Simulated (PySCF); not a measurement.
# C5H12BF: a tour of settings, part 2 of 3

PySCF 2.14.0. Atoms count from 0. Earlier steps stand in the parts before.

## Step 4: Indirect couplings: PBE0/3-21G in methanol

The job: settings as JSON, then the geometry in Å.

```
{"job": {"kind": "j", "xc": "PBE0", "basis": "3-21G", "solvent": "methanol", "grid": 3, "scf": {"damp": 0.1}}, "charge": 0, "multiplicity": 1}
C     -0.799991    -1.036664     1.116093
C     -0.595304    -0.416615    -0.265237
C     -1.806910     0.432950    -0.642246
C      0.715586     0.411101    -0.325988
C      1.930796    -0.510609    -0.483681
B      0.866211     1.420559     0.891691
F     -0.007468     2.393478     1.047981
H     -0.917283    -0.255887     1.865487
H      0.047172    -1.657334     1.396693
H     -1.693462    -1.658155     1.123165
H     -0.508635    -1.228587    -0.997643
H     -1.931085     1.259463     0.051645
H     -2.711397    -0.171733    -0.618182
H     -1.695594     0.839724    -1.645238
H      0.647365     1.010638    -1.244023
H      2.056479    -1.142379     0.391400
H      1.818901    -1.151474    -1.356480
H      2.837296     0.077339    -0.605305
H      1.737518     1.393437     1.680676
```

Level: PBE0/3-21G indirect spin-spin coupling, non-relativistic, IEF-PCM methanol.

What it wrote:

```text
damping 0.10 in the first 6 cycles
final grid: 216600 points
cycle   1  E = -320.3461400121  dE =  3.481e-01  |g| = 4.816e-01  |ddm| = 3.770e+00
cycle   2  E = -320.3565654875  dE = -1.043e-02  |g| = 4.649e-01  |ddm| = 8.736e-01
cycle   3  E = -320.3604219996  dE = -3.857e-03  |g| = 4.654e-01  |ddm| = 7.515e-01
cycle   4  E = -320.3558814049  dE =  4.541e-03  |g| = 5.029e-01  |ddm| = 7.628e-01
cycle   5  E = -320.3533552288  dE =  2.526e-03  |g| = 5.400e-01  |ddm| = 7.974e-01
cycle   6  E = -320.3046881991  dE =  4.867e-02  |g| = 7.751e-01  |ddm| = 1.029e+00
cycle   7  E = -320.2559973385  dE =  4.869e-02  |g| = 1.005e+00  |ddm| = 1.321e+00
cycle   8  E = -320.3950991451  dE = -1.391e-01  |g| = 4.670e-02  |ddm| = 6.484e-01
cycle   9  E = -320.3954611937  dE = -3.620e-04  |g| = 1.615e-02  |ddm| = 5.492e-02
cycle  10  E = -320.3955267288  dE = -6.554e-05  |g| = 1.926e-03  |ddm| = 2.130e-02
cycle  11  E = -320.3955276276  dE = -8.988e-07  |g| = 4.828e-04  |ddm| = 2.831e-03
cycle  12  E = -320.3955276872  dE = -5.960e-08  |g| = 1.328e-04  |ddm| = 6.232e-04
cycle  13  E = -320.3955276913  dE = -4.077e-09  |g| = 3.262e-05  |ddm| = 1.441e-04
cycle  14  E = -320.3955276915  dE = -2.226e-10  |g| = 5.132e-06  |ddm| = 4.261e-05
converged SCF energy = -320.3955276915

Indirect spin-spin couplings (Hz)
  i      j    bonds     total        FC       PSO       DSO        SD
  0 C    1 C    1     29.990    29.845    -0.088     0.233         -
  0 C    2 C    2     -1.178    -1.081    -0.109     0.013         -
  0 C    3 C    2     -0.344    -0.306    -0.076     0.037         -
  0 C    4 C    3      0.298     0.298    -0.004     0.004         -
  0 C    5 B    3      1.234     1.150     0.041     0.072    -0.028
  0 C    6 F    4      0.261    -0.019     0.455    -0.001    -0.174
  0 C    7 H    1     97.397    95.357     1.145     0.895         -
  0 C    8 H    1     97.557    95.629     1.087     0.842         -
  0 C    9 H    1     98.630    96.727     1.094     0.808         -
  0 C   10 H    2     -3.295    -3.328     0.093    -0.061         -
  0 C   11 H    3      1.947     1.932    -0.036     0.051         -
  0 C   12 H    3      1.760     1.732    -0.020     0.048         -
  0 C   13 H    3      6.944     7.203     0.164    -0.424         -
  0 C   14 H    3      5.430     5.645     0.174    -0.389         -
  0 C   17 H    4     -0.376    -0.225     0.123    -0.274         -
  1 C    2 C    1     30.530    30.479    -0.180     0.231         -
  1 C    3 C    1     27.862    27.657    -0.079     0.284         -
  1 C    4 C    2     -0.937    -0.881    -0.094     0.038         -
  1 C    5 B    2     -1.470    -1.367    -0.105     0.073    -0.071
  1 C    6 F    3     -1.401    -0.661    -0.638     0.046    -0.148
  1 C    7 H    2     -3.532    -3.582     0.041     0.009         -
  1 C    8 H    2     -3.638    -3.674     0.064    -0.027         -
  1 C    9 H    2     -3.489    -3.539     0.093    -0.043         -
  1 C   10 H    1    108.490   106.526     0.739     1.225         -
  1 C   11 H    2     -4.419    -4.492     0.069     0.004         -
  1 C   12 H    2     -3.259    -3.307     0.091    -0.044         -
  1 C   13 H    2     -3.363    -3.379     0.053    -0.038         -
  1 C   14 H    2     -5.416    -5.630     0.078     0.136         -
  1 C   15 H    3      1.394     1.358    -0.056     0.091         -
  1 C   16 H    3      2.603     2.514    -0.058     0.147         -
  1 C   17 H    3      7.760     7.970     0.135    -0.346         -
  1 C   18 H    3     -0.015     0.097     0.053    -0.164         -
  2 C    3 C    2     -0.508    -0.433    -0.111     0.037         -
  2 C    4 C    3      3.233     3.272     0.018    -0.056         -
  2 C    5 B    3      0.119     0.134    -0.009     0.007    -0.013
  2 C    6 F    4      2.565     2.700    -0.235     0.106    -0.006
  2 C    7 H    3      2.131     2.102    -0.031     0.060         -
  2 C    8 H    3      7.313     7.566     0.167    -0.420         -
  2 C    9 H    3      1.633     1.605    -0.007     0.035         -
  2 C   10 H    2     -3.825    -3.816     0.055    -0.064         -
  2 C   11 H    1     99.489    97.544     1.052     0.893         -
  2 C   12 H    1     97.027    95.074     1.145     0.809         -
  2 C   13 H    1     97.763    95.813     1.127     0.823         -
  2 C   14 H    3      3.293     3.137    -0.056     0.212         -
  2 C   15 H    4     -0.427    -0.293     0.127    -0.261         -
  2 C   16 H    4     -0.184    -0.114     0.080    -0.149         -
  2 C   17 H    4      0.319     0.454     0.143    -0.277         -
  3 C    4 C    1     29.219    28.979     0.018     0.223         -
  3 C    5 B    1     44.309    45.014    -1.221     0.328     0.188
  3 C    6 F    2      9.190    14.400    -5.934     0.062     0.662
  3 C    7 H    3      1.839     1.757    -0.021     0.103         -
  3 C    8 H    3      1.396     1.306    -0.037     0.127         -
  3 C    9 H    3      6.957     7.159     0.158    -0.360         -
  3 C   10 H    2     -3.576    -3.705     0.051     0.078         -
  3 C   11 H    3      1.475     1.421    -0.065     0.119         -
  3 C   12 H    3      6.725     6.944     0.137    -0.356         -
  3 C   13 H    3      1.695     1.619    -0.049     0.126         -
  3 C   14 H    1     96.563    94.117     1.206     1.239         -
  3 C   15 H    2     -3.765    -3.878     0.147    -0.034         -
  3 C   16 H    2     -3.580    -3.626     0.103    -0.057         -
  3 C   17 H    2     -3.026    -3.095     0.123    -0.054         -
  3 C   18 H    2      9.165     9.372    -0.193    -0.013         -
  4 C    5 B    2     -0.048    -0.064    -0.016     0.049    -0.017
  4 C    6 F    3      7.780     7.995    -0.174    -0.223     0.182
  4 C    7 H    4     -0.183    -0.113     0.078    -0.148         -
  4 C    9 H    4     -0.255    -0.116     0.113    -0.253         -
  4 C   10 H    3      3.588     3.442    -0.045     0.191         -
  4 C   11 H    4     -0.363    -0.236     0.131    -0.258         -
  4 C   12 H    4      0.577     0.718     0.141    -0.281         -
  4 C   14 H    2     -4.248    -4.297     0.095    -0.046         -
  4 C   15 H    1     98.004    96.092     1.101     0.811         -
  4 C   16 H    1    100.292    98.417     1.091     0.784         -
  4 C   17 H    1     97.445    95.531     1.146     0.768         -
  4 C   18 H    3      1.810     1.719    -0.000     0.090         -
  5 B    6 F    1   -133.864   -77.643   -55.246     0.881    -1.856
  5 B    7 H    4      0.321    -0.137    -0.190     0.617     0.031
  5 B    9 H    4     -0.343    -0.213     0.170    -0.300     0.001
  5 B   10 H    3      3.910     4.050     0.259    -0.416     0.017
  5 B   12 H    4     -0.328    -0.104     0.136    -0.350    -0.010
  5 B   13 H    4     -0.224    -0.073     0.016    -0.150    -0.018
  5 B   14 H    2     -3.199    -3.380    -0.081     0.128     0.133
  5 B   15 H    3      1.954     1.946    -0.167     0.179    -0.004
  5 B   16 H    3      7.482     7.705     0.187    -0.411     0.001
  5 B   17 H    3      1.604     1.544    -0.148     0.212    -0.003
  5 B   18 H    1    101.632   101.209    -1.204     1.247     0.379
  6 F    7 H    5      2.109     0.704     0.079     1.025     0.301
  6 F    8 H    5     -0.183     0.106     0.329    -0.630     0.012
  6 F    9 H    5     -0.414    -0.177     0.454    -0.772     0.081
  6 F   10 H    4     -0.316     0.650     0.372    -1.262    -0.076
  6 F   11 H    5      2.628     2.267    -1.465     1.755     0.071
  6 F   13 H    5     -1.110    -0.388    -0.589    -0.102    -0.030
  6 F   14 H    3      3.558     4.313    -1.026     0.115     0.155
  6 F   15 H    4     -2.380    -0.862    -0.594    -0.825    -0.099
  6 F   16 H    4      4.358     5.483     0.023    -1.160     0.013
  6 F   17 H    4     -1.654    -0.383    -0.467    -0.660    -0.145
  6 F   18 H    2     33.168    43.633   -10.050    -0.848     0.433
  7 H    8 H    2    -13.259   -12.126     0.846    -1.979         -
  7 H    9 H    2    -13.719   -12.530     0.897    -2.086         -
  7 H   10 H    3      8.266     9.797     1.001    -2.532         -
  7 H   11 H    4      0.565    -0.240    -0.734     1.538         -
  7 H   12 H    4     -0.421    -0.140     0.074    -0.355         -
  7 H   13 H    4     -1.077    -0.195     0.608    -1.490         -
  7 H   14 H    4     -0.748    -0.031     0.584    -1.301         -
  7 H   16 H    5     -0.673     0.005     0.531    -1.208         -
  7 H   17 H    5     -0.541     0.024     0.432    -0.997         -
  7 H   18 H    5      0.666     0.339    -0.295     0.621         -
  8 H    9 H    2    -14.031   -12.766     0.929    -2.194         -
  8 H   10 H    3      2.382     2.555    -0.042    -0.131         -
  8 H   11 H    4     -1.104    -0.244     0.582    -1.442         -
  8 H   12 H    4     -0.880    -0.019     0.580    -1.441         -
  8 H   13 H    4      1.100     2.058     0.779    -1.737         -
  8 H   14 H    4     -1.125    -0.243     0.699    -1.581         -
  8 H   15 H    5      1.390    -0.176    -1.174     2.740         -
  8 H   17 H    5     -0.478    -0.051     0.306    -0.733         -
  8 H   18 H    5      0.213     0.046    -0.163     0.331         -
  9 H   10 H    3      2.443     2.590    -0.052    -0.095         -
  9 H   11 H    4     -0.498    -0.176     0.118    -0.439         -
  9 H   12 H    4      0.535    -0.179    -0.679     1.393         -
  9 H   13 H    4     -0.850     0.004     0.584    -1.439         -
  9 H   14 H    4      0.590     1.471     0.783    -1.664         -
  9 H   15 H    5     -0.428    -0.039     0.266    -0.655         -
  9 H   16 H    5     -0.432     0.013     0.334    -0.779         -
  9 H   17 H    5     -0.807    -0.024     0.601    -1.384         -
  9 H   18 H    5     -0.302     0.303     0.440    -1.046         -
 10 H   11 H    3      8.093     9.611     0.999    -2.518         -
 10 H   12 H    3      2.408     2.584    -0.030    -0.146         -
 10 H   13 H    3      2.615     2.755    -0.054    -0.087         -
 10 H   14 H    3      1.758     1.896     0.049    -0.188         -
 10 H   15 H    4     -0.240    -0.215    -0.135     0.109         -
 10 H   16 H    4      0.753    -0.332    -0.961     2.047         -
 10 H   17 H    4     -0.854    -0.071     0.540    -1.323         -
 10 H   18 H    4      0.173     0.878     0.608    -1.313         -
 11 H   12 H    2    -13.841   -12.692     0.907    -2.057         -
 11 H   13 H    2    -13.556   -12.429     0.881    -2.009         -
 11 H   15 H    5     -0.525     0.009     0.431    -0.965         -
 11 H   16 H    5     -0.562     0.023     0.500    -1.084         -
 11 H   17 H    5     -0.611    -0.061     0.460    -1.010         -
 11 H   18 H    5     -0.653    -0.034     0.189    -0.808         -
 12 H   13 H    2    -13.871   -12.585     0.961    -2.247         -
 12 H   14 H    4     -0.358     0.412     0.549    -1.319         -
 12 H   15 H    5     -0.599    -0.065     0.474    -1.008         -
 12 H   16 H    5     -0.410    -0.016     0.353    -0.747         -
 12 H   17 H    5     -0.398     0.282     0.573    -1.252         -
 12 H   18 H    5     -0.694     0.019     0.488    -1.202         -
 13 H   14 H    4      0.817    -0.282    -0.942     2.042         -
 13 H   15 H    5     -0.579     0.021     0.501    -1.101         -
 13 H   17 H    5     -0.381     0.016     0.338    -0.735         -
 13 H   18 H    5     -0.689     0.012     0.433    -1.134         -
 14 H   15 H    3      8.759    10.281     1.006    -2.529         -
 14 H   16 H    3      2.734     2.863    -0.082    -0.048         -
 14 H   17 H    3      2.690     2.821    -0.040    -0.090         -
 14 H   18 H    3     -0.479     0.397     0.522    -1.398         -
 15 H   16 H    2    -13.388   -12.115     0.928    -2.202         -
 15 H   17 H    2    -14.170   -12.907     0.961    -2.223         -
 15 H   18 H    4      0.373    -0.033    -0.369     0.775         -
 16 H   17 H    2    -13.901   -12.555     0.982    -2.329         -
 16 H   18 H    4     -0.793    -0.040     0.570    -1.323         -
 17 H   18 H    4      0.412     0.046    -0.312     0.678         -
```

Wall time 41 s (1 thread of Arm Neoverse N1, shared host); peak memory 0.77 GiB.

The basis is not made for couplings: without tight functions at the nuclei these values are rough.

A choice of the couplings up to four bonds, sorted by the number of bonds, with means over like pairs; isotopes 11B, 13C, 19F, 1H:

| pair | bonds | J (Hz) | Fermi contact (Hz) | dihedral (°) |
| --- | --- | --- | --- | --- |
| B5–F6 | 1 | -133.9 | -77.6 | – |
| C1–H10 | 1 | 108.5 | 106.5 | – |
| B5–H18 | 1 | 101.6 | 101.2 | – |
| C4–H15 | 1 | 98.6 | 96.7 | – |
| C2–H11 | 1 | 98.1 | 96.1 | – |
| C0–H7 | 1 | 97.9 | 95.9 | – |
| C3–H14 | 1 | 96.6 | 94.1 | – |
| C3–B5 | 1 | 44.3 | 45.0 | – |
| C1–C2 | 1 | 30.5 | 30.5 | – |
| F6–H18 | 2 | 33.2 | 43.6 | – |
| H15–H16 | 2 | -13.8 | -12.5 | – |
| H11–H12 | 2 | -13.8 | -12.6 | – |
| H7–H8 | 2 | -13.7 | -12.5 | – |
| C3–F6 | 2 | 9.2 | 14.4 | – |
| C3–H18 | 2 | 9.2 | 9.4 | – |
| C1–H14 | 2 | -5.4 | -5.6 | – |
| C4–H14 | 2 | -4.2 | -4.3 | – |
| C2–H10 | 2 | -3.8 | -3.8 | – |
| C4–F6 | 3 | 7.8 | 8.0 | 171 |
| C0–H14 | 3 | 5.4 | 5.6 | -166 |
| H14–H15 | 3 | 4.7 | 5.3 | – |
| H10–H11 | 3 | 4.4 | 5.0 | – |
| H7–H10 | 3 | 4.4 | 5.0 | – |
| C1–H15 | 3 | 3.9 | 3.9 | – |
| B5–H10 | 3 | 3.9 | 4.0 | -167 |
| C2–H7 | 3 | 3.7 | 3.8 | – |
| B5–H15 | 3 | 3.7 | 3.7 | – |
| C2–F6 | 4 | 2.6 | 2.7 | – |

The spin-dipole term was solved for some atoms only; pairs without it lack that part.

Quadrupole couplings from the field gradients of the same density:

| atom | isotope | eQq/h (MHz) | η |
| --- | --- | --- | --- |
| B5 | 11B | 3.509 | 0.82 |

Joined with the shifts from before (PBE0/pcSseg-1, scaled to CDCl3 for protons on carbon, raw for the others), the couplings predict the line list below for 300 MHz. Couplings to quadrupolar nuclei are left out.

¹H NMR δ 5.58 (br, 1H), 1.46 (m, 1H), 1.33 (d, J = 4.4 Hz, 3H), 1.31 (d, J = 4.7 Hz, 3H), 1.01 (d, J = 4.4 Hz, 3H), 0.95 (m, 1H).

[end of part 2 of 3]
